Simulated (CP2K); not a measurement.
# PM3 run of CBrClF2 (SMILES FC(F)(Cl)Br)

Aim: the vertical electron affinity of CBrClF2 at PM3, from 2 runs. 

Program for the calculation: CP2K 2026.2.

2 further runs of the same task are left out: 2 set aside as unsound or not needed.

### 1 The system as given

CBrClF2 has 5 atoms, charge 0, and is taken as a singlet. SMILES: `FC(F)(Cl)Br`. The coordinates come from a PBE0-D4/def2-TZVP relaxation.

Bond lengths: F1–C2 1.325 Å, C2–F3 1.325 Å, C2–Cl4 1.755 Å, C2–Br5 1.936 Å. Angles: F1–C2–F3 108.1°, F1–C2–Cl4 109.5°, F1–C2–Br5 109.1°, F3–C2–Cl4 109.5°, F3–C2–Br5 109.1°, Cl4–C2–Br5 111.6°.

### 2 Energy and gradient at PM3

File molecule.inp:

```
&GLOBAL
    PROJECT molecule
    RUN_TYPE ENERGY_FORCE
    PRINT_LEVEL MEDIUM
&END GLOBAL

&FORCE_EVAL
    METHOD QUICKSTEP
    &DFT
        CHARGE 0
        MULTIPLICITY 1
        &QS
            METHOD PM3
            EPS_DEFAULT 1.0E-10
            &SE
                &COULOMB
                    CUTOFF [angstrom] 50
                    RC_RANGE [angstrom] 0
                &END COULOMB
                &EXCHANGE
                    CUTOFF [angstrom] 50
                    RC_RANGE [angstrom] 0
                &END EXCHANGE
            &END SE
        &END QS
        &POISSON
            PERIODIC NONE
            POISSON_SOLVER ANALYTIC
        &END POISSON
        &SCF
            SCF_GUESS ATOMIC
            EPS_SCF 1.0E-06
            MAX_SCF 100
            &DIAGONALIZATION
                ALGORITHM STANDARD
            &END DIAGONALIZATION
            &MIXING
                METHOD DIRECT_P_MIXING
                ALPHA 0.4
            &END MIXING
        &END SCF
        &PRINT
            &MOMENTS
                PERIODIC F
                REFERENCE COM
                MAX_MOMENT 1
            &END MOMENTS
            &MO ON
                ENERGIES T
                OCCUPATION_NUMBERS T
                NDIGITS 6
                &EACH
                    QS_SCF 0
                &END EACH
                ADD_LAST NUMERIC
            &END MO
            &HIRSHFELD OFF
            &END HIRSHFELD
        &END PRINT
    &END DFT
    &SUBSYS
        &CELL
            ABC [angstrom] 11.9 12.6 12.3
            PERIODIC NONE
        &END CELL
        &COORD
            F     -1.109500     0.024800     0.813100
            C     -0.019800    -0.087100     0.067100
            F      0.823600    -0.897500     0.690400
            Cl    -0.444800    -0.770600    -1.492300
            Br     0.800400     1.656800    -0.119700
        &END COORD
        &TOPOLOGY
            &CENTER_COORDINATES
            &END CENTER_COORDINATES
        &END TOPOLOGY
    &END SUBSYS
    &PRINT
        &FORCES ON
        &END FORCES
    &END PRINT
&END FORCE_EVAL
```

Command:

```sh
$ OMP_NUM_THREADS=1 cp2k.psmp -i molecule.inp > molecule.out 2>&1
```

Standard output:

```text
CP2K| version string:                                       CP2K version 2026.2
[...]
 GLOBAL| Method name                                                        CP2K
[...]
 GLOBAL| Run type                                                   ENERGY_FORCE
[...]
                             - Atoms:                                          5
[...]
                             - Spherical basis functions:                     20
[...]
 Number of electrons:                                                         32
[...]
     1 P_Mix/Diag. 0.40E+00    0.0     0.59939510       -57.9069981827 -5.79E+01
[...]
    19 DIIS/Diag.  0.36E-06    0.0     0.00000098       -61.3667706348 -1.41E-11
  *** SCF run converged in    19 steps ***
  Core-core repulsion energy [eV]:                           2325.38402087107943
  Core Hamiltonian energy [eV]:                             -2794.44786147064178
  Two-electron integral energy [eV]:                        -2401.62182236312310
  Electronic energy [eV]:                                   -3995.25877265220333
  Total energy [eV]:                                        -1669.87475178112368
  Atomic reference energy [eV]:                              1665.46456825248833
  Heat of formation [kcal/mol]:                              -101.70125626732076
[...]
 SE_DIPOLE| Moment [Debye]         -0.04125254      -0.18565415       0.74283591
 SE_DIPOLE| Derivative [a.u.]       0.00000000       0.00000000       0.00000000
 ENERGY| Total FORCE_EVAL ( QS ) energy [hartree]            -61.366770634813257
 FORCES| Atomic forces [hartree/bohr]
 FORCES|   Atom     x               y               z               |f|
 FORCES|      1 -1.78259734E-02  1.36234323E-04  2.41560652E-02   3.00216484E-02
 FORCES|      2 -1.14851371E-03 -5.32759599E-04 -1.47011388E-02   1.47555548E-02
 FORCES|      3  1.36929118E-02 -1.48885014E-02  2.21435475E-02   2.99916656E-02
 FORCES|      4 -5.96880466E-04  1.81771386E-03 -2.29949864E-02   2.30744393E-02
 FORCES|      5  5.87845570E-03  1.34673128E-02 -8.60348756E-03   1.70277642E-02
 FORCES| Sum     4.44089210E-16  1.11022302E-16  2.22044605E-16
 FORCES| Total atomic force                                       5.08768105E-16
[...]
```

Wall time 0.4 s (1 thread of Arm Neoverse N1, shared host); peak memory 0.14 GiB.

### 3 The doublet anion

File mol.inp:

```
&GLOBAL
 PROJECT_NAME mol
 RUN_TYPE ENERGY_FORCE
 PRINT_LEVEL MEDIUM
&END GLOBAL

&FORCE_EVAL
 METHOD Quickstep
 &DFT
  CHARGE -1
  MULTIPLICITY 2
  LSD T
  ! Quickstep
  &QS
   METHOD PM3
   EPS_DEFAULT 1.0E-10
   &SE
    &COULOMB
     CUTOFF [angstrom] 50
     RC_RANGE [angstrom] 0
    &END COULOMB
    &EXCHANGE
     CUTOFF [angstrom] 50
     RC_RANGE [angstrom] 0
    &END EXCHANGE
   &END SE
  &END QS
  &POISSON
   PERIODIC NONE
   POISSON_SOLVER ANALYTIC
  &END POISSON
  &SCF
   SCF_GUESS ATOMIC
   EPS_SCF 1.0E-06
   MAX_SCF 150
   ADDED_MOS 8
   &DIAGONALIZATION
    ALGORITHM STANDARD
   &END DIAGONALIZATION
   &MIXING
    METHOD DIRECT_P_MIXING
    ALPHA 0.4
   &END MIXING
  &END SCF
  ! extra output
  &PRINT
   &MOMENTS
    PERIODIC F
    REFERENCE COM
    MAX_MOMENT 1
   &END MOMENTS
   &MO ON
    ENERGIES T
    OCCUPATION_NUMBERS T
    NDIGITS 6
    &EACH
     QS_SCF 0
    &END EACH
    ADD_LAST NUMERIC
   &END MO
   &HIRSHFELD OFF
   &END HIRSHFELD
  &END PRINT
 &END DFT
 &SUBSYS
  ! box in angstrom
  &CELL
   ABC 11.9 12.6 12.3
   PERIODIC NONE
  &END CELL
  &COORD
   F     -1.109500     0.024800     0.813100
   C     -0.019800    -0.087100     0.067100
   F      0.823600    -0.897500     0.690400
   Cl    -0.444800    -0.770600    -1.492300
   Br     0.800400     1.656800    -0.119700
  &END COORD
  &TOPOLOGY
   &CENTER_COORDINATES
   &END CENTER_COORDINATES
  &END TOPOLOGY
 &END SUBSYS
 ! extra output
 &PRINT
  &FORCES ON
  &END FORCES
 &END PRINT
&END FORCE_EVAL
```

Command:

```sh
$ OMP_NUM_THREADS=1 cp2k.psmp -i mol.inp > mol.out 2>&1
```

Standard output:

```text
CP2K| version string:                                       CP2K version 2026.2
[...]
 GLOBAL| Method name                                                        CP2K
[...]
 GLOBAL| Run type                                                   ENERGY_FORCE
[...]
 *** WARNING in qs_environment.F:2191 :: More ADDED_MOs requested for beta ***
 *** spin than available.                                                  ***
 *** WARNING in qs_environment.F:2210 :: More added MOs requested than     ***
 *** available. The full set of unoccupied MOs will be used. Use           ***
 *** 'ADDED_MOS -1' to always use all available MOs and to get rid of this ***
[...]
                             - Atoms:                                          5
[...]
                             - Spherical basis functions:                     20
[...]
 Number of electrons:                                                         17
[...]
     1 P_Mix/Diag. 0.40E+00    0.0     0.40056899       -58.3567362918 -5.84E+01
[...]
    22 DIIS/Diag.  0.34E-06    0.0     0.00000086       -61.4501871732 -5.44E-12
  *** SCF run converged in    22 steps ***
  Core-core repulsion energy [eV]:                           2325.38402087107943
  Core Hamiltonian energy [eV]:                             -2861.29060261964014
  Two-electron integral energy [eV]:                        -2272.47609895809092
  Electronic energy [eV]:                                   -3997.52865209868605
  Total energy [eV]:                                        -1672.14463122760617
  Atomic reference energy [eV]:                              1665.46456825248833
  Heat of formation [kcal/mol]:                              -154.04592396282976
[...]
 SE_DIPOLE| Moment [Debye]          0.42129252       0.90982223      -0.20438802
 SE_DIPOLE| Derivative [a.u.]       0.00000000       0.00000000       0.00000000
 ENERGY| Total FORCE_EVAL ( QS ) energy [hartree]            -61.450187173218183
 FORCES| Atomic forces [hartree/bohr]
 FORCES|   Atom     x               y               z               |f|
 FORCES|      1 -2.42879582E-02 -8.48835125E-03  2.70068418E-02   3.73004896E-02
 FORCES|      2 -2.97271378E-03 -5.07489449E-03 -9.26795003E-03   1.09766333E-02
 FORCES|      3  1.13369178E-02 -2.54708921E-02  2.47335003E-02   3.72698013E-02
 FORCES|      4 -7.21163190E-03 -1.09109146E-02 -3.15424725E-02   3.41464971E-02
 FORCES|      5  2.31353861E-02  4.99450524E-02 -1.09299196E-02   5.61178892E-02
 FORCES| Sum     1.11022302E-16  6.66133815E-16  1.11022302E-16
 FORCES| Total atomic force                                       6.84387436E-16
[...]
```

Wall time 0.42 s (1 thread of Arm Neoverse N1, shared host); peak memory 0.14 GiB.

### 4 Outcome

Level: PM3.

```
                                                  quantity            value
                             singlet CBrClF2: total energy     -61.36677 Eh
                            singlet CBrClF2: dipole moment           0.77 D
                              singlet CBrClF2: HOMO energy        -11.47 eV
singlet CBrClF2: heat of formation at this unrelaxed shape  -101.7 kcal/mol
                 singlet CBrClF2: largest force on an atom       1.544 eV/Å
                               doublet anion: total energy     -61.45019 Eh
         doublet anion: HOMO energy (highest over α and β)         -2.68 eV
          doublet anion: LUMO energy (lowest over α and β)          5.87 eV
  doublet anion: heat of formation at this unrelaxed shape  -154.0 kcal/mol
                   doublet anion: largest force on an atom       2.886 eV/Å
         vertical electron affinity (to the doublet anion)         2.270 eV
```

**Reading.** At fixed nuclei the extra electron is bound by 2.27 eV (219 kJ/mol). The largest force (singlet CBrClF2) is 1.54 eV/Å: the shape isn't a stationary point for this species at this level. A minimal valence basis can't be trusted even for the sign of an electron affinity.
